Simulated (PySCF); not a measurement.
# LiBr (SMILES [Li][Br]) at NEVPT2(2,2)/STO-3G

What is the energy change on altering one bond length of LiBr at NEVPT2(2,2)/STO-3G? Input form: a Python script.

Program for the calculation: PySCF 2.14.0.

### Step 1. Starting point

The species is LiBr (2 atoms), meant as a singlet with charge 0. SMILES: `[Li][Br]`. Geometry: relaxed at PBE0-D4/def2-TZVP.

Bond lengths: Li1–Br2 2.172 Å.

### Step 2. A single-point energy at NEVPT2(2,2)/STO-3G

mol.xyz

```xyz
2
BrLi
Li    -0.910300     0.277700    -0.476100
Br     0.939700    -0.337900     0.480100
```

job.py

```python
import numpy
from pyscf import gto, scf, mp, mcscf, mrpt

mol = gto.M(
    atom='mol.xyz',
    basis='sto-3g',
    max_memory=1860,
    charge=0,
    verbose=3,
)

myscf = scf.RHF(mol)
myscf.conv_tol = 1e-10
myscf.kernel()
if not myscf.converged:
    myscf = myscf.newton().run(myscf.mo_coeff, myscf.mo_occ)

pt = mp.MP2(scf.addons.convert_to_uhf(myscf)).run()
noons, natorbs = mcscf.addons.make_natural_orbitals(pt)
print('natural occupations', numpy.round(noons[:40], 4))
cas = mcscf.CASSCF(myscf, 2, 2)
cas.fix_spin_(ss=0.0)
cas.natorb = True
cas.kernel(natorbs)
e_pt2 = mrpt.NEVPT(cas).kernel()
e_final = cas.e_tot + e_pt2
print('E = %.10f Eh' % e_final)
```

Launch:

```console
$ OMP_NUM_THREADS=1 python job.py
```

Log:

```text
converged SCF energy = -2552.08334234575
E(UMP2) = -2552.10026078186  E_corr = -0.0169184361069457
E(SCS-UMP2) = -2552.10016222733  E_corr = -0.0168198815782565
natural occupations [2.0000e+00 2.0000e+00 2.0000e+00 2.0000e+00 2.0000e+00 2.0000e+00
 2.0000e+00 2.0000e+00 2.0000e+00 2.0000e+00 2.0000e+00 2.0000e+00
 2.0000e+00 2.0000e+00 1.9999e+00 1.9995e+00 1.9899e+00 1.9896e+00
 1.9896e+00 1.0500e-02 1.0500e-02 1.0400e-02 2.0000e-04]
CASSCF energy = -2552.08529643714
CASCI E = -2552.08529643714  E(CI) = -1.01014219475792  S^2 = 0.0000000
Sr    (-1)',   E = -0.00000000004258
Si    (+1)',   E = -0.00000000005530
Sijrs (0)  ,   E = -0.00775189553426
Sijr  (+1) ,   E = -0.00002039261540
Srsi  (-1) ,   E = -0.00000055327488
Srs   (-2) ,   E = -0.00008689286162
Sij   (+2) ,   E = -0.00013340865967
Sir   (0)' ,   E = -0.00875857355685
Nevpt2 Energy = -0.016751716600542
E = -2552.1020481537 Eh
```

Wall time 0.8 s (1 thread of Arm Neoverse V2, shared host); peak memory 0.12 GiB.

### Step 3. The distorted shape, same level

run.py

```python
import numpy
from pyscf import gto, scf, mp, mcscf, mrpt

mol = gto.Mole()
mol.atom = [
    ('Li', (-2.390340, 0.770193, -1.241081)),
    ('Br', (0.939700, -0.337900, 0.480100)),
]
mol.basis = 'sto-3g'
mol.verbose = 4
mol.max_memory = 1860
mol.charge = 0
mol.build()

calc0 = mol.RHF()
calc0.conv_tol = 1e-10
calc0.kernel()
if not calc0.converged:
    calc0 = calc0.newton().run(calc0.mo_coeff, calc0.mo_occ)

pt = mp.MP2(scf.addons.convert_to_uhf(calc0)).run()
noons, natorbs = mcscf.addons.make_natural_orbitals(pt)
print('natural occupations', numpy.round(noons[:40], 4))
cas = mcscf.CASSCF(calc0, 2, 2)
cas.fix_spin_(ss=0.0)
cas.natorb = True
cas.kernel(natorbs)
e_pt2 = mrpt.NEVPT(cas).kernel()
energy = cas.e_tot + e_pt2
print('E(%s) = %.9f' % ('NEVPT2', energy))
```

Launch:

```console
$ OMP_NUM_THREADS=1 python run.py
```

Log:

```text
PySCF version 2.14.0

[INPUT] num. atoms = 2
[INPUT] num. electrons = 38
[INPUT] charge = 0
[INPUT] spin (= nelec alpha-beta = 2S) = 0
[INPUT] symmetry False subgroup None
[INPUT] Mole.unit = angstrom
[INPUT] Symbol           X                Y                Z      unit          X                Y                Z       unit  Magmom
[INPUT]  1 Li    -2.390340000000   0.770193000000  -1.241081000000 AA   -4.517087944593   1.455453833057  -2.345303188401 Bohr   0.0
[INPUT]  2 Br     0.939700000000  -0.337900000000   0.480100000000 AA    1.775775639254  -0.638538457491   0.907257512404 Bohr   0.0

nuclear repulsion = 14.2146396022026
number of shells = 11
number of NR pGTOs = 69
number of NR cGTOs = 23
basis = sto-3g
ecp = {}

******** <class 'pyscf.scf.hf.RHF'> ********
method = RHF
initial guess = minao
damping factor = 0
level_shift factor = 0
DIIS = <class 'pyscf.scf.diis.CDIIS'>
diis_start_cycle = 1
diis_space = 8
diis_damp = 0
SCF conv_tol = 1e-10
SCF conv_tol_grad = None
SCF max_cycles = 50
direct_scf = True
direct_scf_tol = 1e-13
Set gradient conv threshold to 1e-05
Initial guess from minao.
init E= -2547.87236000528
  HOMO = -0.585793783605821  LUMO = -0.120346855537228  gap/eV = 12.66546
cycle= 1 E= -2551.82068970762  delta_E= -3.95  |g|= 0.119  |ddm|= 1.34

WARN: HOMO -0.0375700497941212 == LUMO -0.0375700497941004

[... 21 lines left out ...]
converged SCF energy = -2551.90451598134
[... 34 lines left out ...]
sorting_mo_energy = False
[... 20 lines left out ...]
1-step CASSCF converged in   3 macro ( 22 JK   7 micro) steps
CASSCF canonicalization
Natural occ [1.48516199 0.51483801]
Natural orbital (expansion on meta-Lowdin AOs) in CAS space
               #1        #2
0 Li 1s          0.01435   0.01441
0 Li 2s         -0.66463  -0.73623
0 Li 2px        -0.09569  -0.05176
[... 19 lines of this table left out ...]
1 Br 3dx2-y2     0.00034   0.00047
<CAS-nat-orb|mo-hf>  19     19       0.98037181
<CAS-nat-orb|mo-hf>  20     20      -0.88430009
<CAS-nat-orb|mo-hf>  20     23      -0.43789866
CASSCF energy = -2551.96347296304
CASCI E = -2551.96347296304  E(CI) = -0.742803094092324  S^2 = 0.0000000

******** <class 'pyscf.mrpt.nevpt2.NEVPT'> ********
NEVPT2 (1e+1e, 2o), ncore = 18, nvir = 3
root = 0
Natural occ [1.48516199 0.51483801]
Natural orbital (expansion on meta-Lowdin AOs) in CAS space
               #1        #2
0 Li 1s          0.01435   0.01441
0 Li 2s         -0.66463  -0.73623
0 Li 2px        -0.09569  -0.05176
[... 19 lines of this table left out ...]
1 Br 3dx2-y2     0.00034   0.00047
<CAS-nat-orb|mo-hf>  19     19       0.98037181
<CAS-nat-orb|mo-hf>  20     20      -0.88430009
<CAS-nat-orb|mo-hf>  20     23      -0.43789866
Sr    (-1)',   E = -0.00000000002703
Si    (+1)',   E = -0.00000000003938
Sijrs (0)  ,   E = -0.00006245256479
Sijr  (+1) ,   E = -0.00005365829723
Srsi  (-1) ,   E = -0.00018234762661
Srs   (-2) ,   E = -0.00005800179698
Sij   (+2) ,   E = -0.00010815876054
Sir   (0)' ,   E = -0.00024937700389
Nevpt2 Energy = -0.000713996116461
E(NEVPT2) = -2551.964186959
```

Wall time 0.72 s (1 thread of Arm Neoverse V2, shared host); peak memory 0.12 GiB.

### Step 4. Outcome


| quantity | value |
| --- | --- |
| first shape: total energy | -2552.10205 Eh |
| first shape: dipole moment (Hartree–Fock density) | 4.66 D |
| first shape: HOMO energy (Hartree–Fock orbitals) | -7.52 eV |
| first shape: LUMO energy (Hartree–Fock orbitals) | 1.96 eV |
| first shape: HOMO–LUMO gap (Hartree–Fock orbitals) | 9.49 eV |
| distorted shape: total energy | -2551.96419 Eh |
| distorted shape: dipole moment (Hartree–Fock density) | 9.12 D |
| distorted shape: HOMO energy (Hartree–Fock orbitals) | -4.70 eV |
| distorted shape: LUMO energy (Hartree–Fock orbitals) | 0.38 eV |
| distorted shape: HOMO–LUMO gap (Hartree–Fock orbitals) | 5.09 eV |
| energy change with the Li1–Br2 bond stretched from 2.172 to 3.909 Å | 3.751 eV |

With the Li1–Br2 bond stretched from 2.172 to 3.909 Å the energy rises by 3.75 eV (87 kcal/mol). The first shape isn't relaxed at this level, so the change isn't measured from a minimum. The minimal basis adds a large error of its own.
